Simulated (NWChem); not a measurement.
Species: C8H6; SMILES C#Cc1ccccc1

All runs: NWChem. Pople sets run with spherical d functions. Each level has its own optimisation; frequencies are unscaled. Brackets give each atom's bonded neighbours.

```csv
level,r C–C [C(CC)–C(CH)] (Å),r C–H [C(CH)–H(C)] (Å),r C–C [C(CC)–C(CCC)] (Å),r C–C [C(CCC)–C(CCH)] (Å),highest harmonic frequency (cm⁻¹),lowest (cm⁻¹),zero-point energy (kcal/mol),dipole (D)
Hartree-Fock/STO-3G,1.172,1.064,1.460,1.396,3947,165,79.9,0.51
Hartree-Fock/3-21G,1.190,1.051,1.434,1.392,3660,159,74.8,0.67
Hartree-Fock/6-31G*,1.189,1.056,1.442,1.393,3662,159,73.9,0.69
B3LYP/6-31G*,1.210,1.066,1.430,1.408,3496,146,…,0.63
"LDA (Slater exchange, VWN5)/def2-SVP",1.222,1.084,1.417,1.406,3394,140,67.2,0.61
PBE/def2-SVP,1.226,1.081,1.431,1.418,3408,138,67.0,0.62
BLYP/def2-SVP,1.225,1.079,1.436,1.423,3396,139,66.8,0.63
PBE0/def2-SVP,1.214,1.074,1.430,1.406,3491,144,69.3,0.65
```

Q: Complete the blanks.

A: 
- B3LYP/6-31G*, zero-point energy (kcal/mol): 68.7
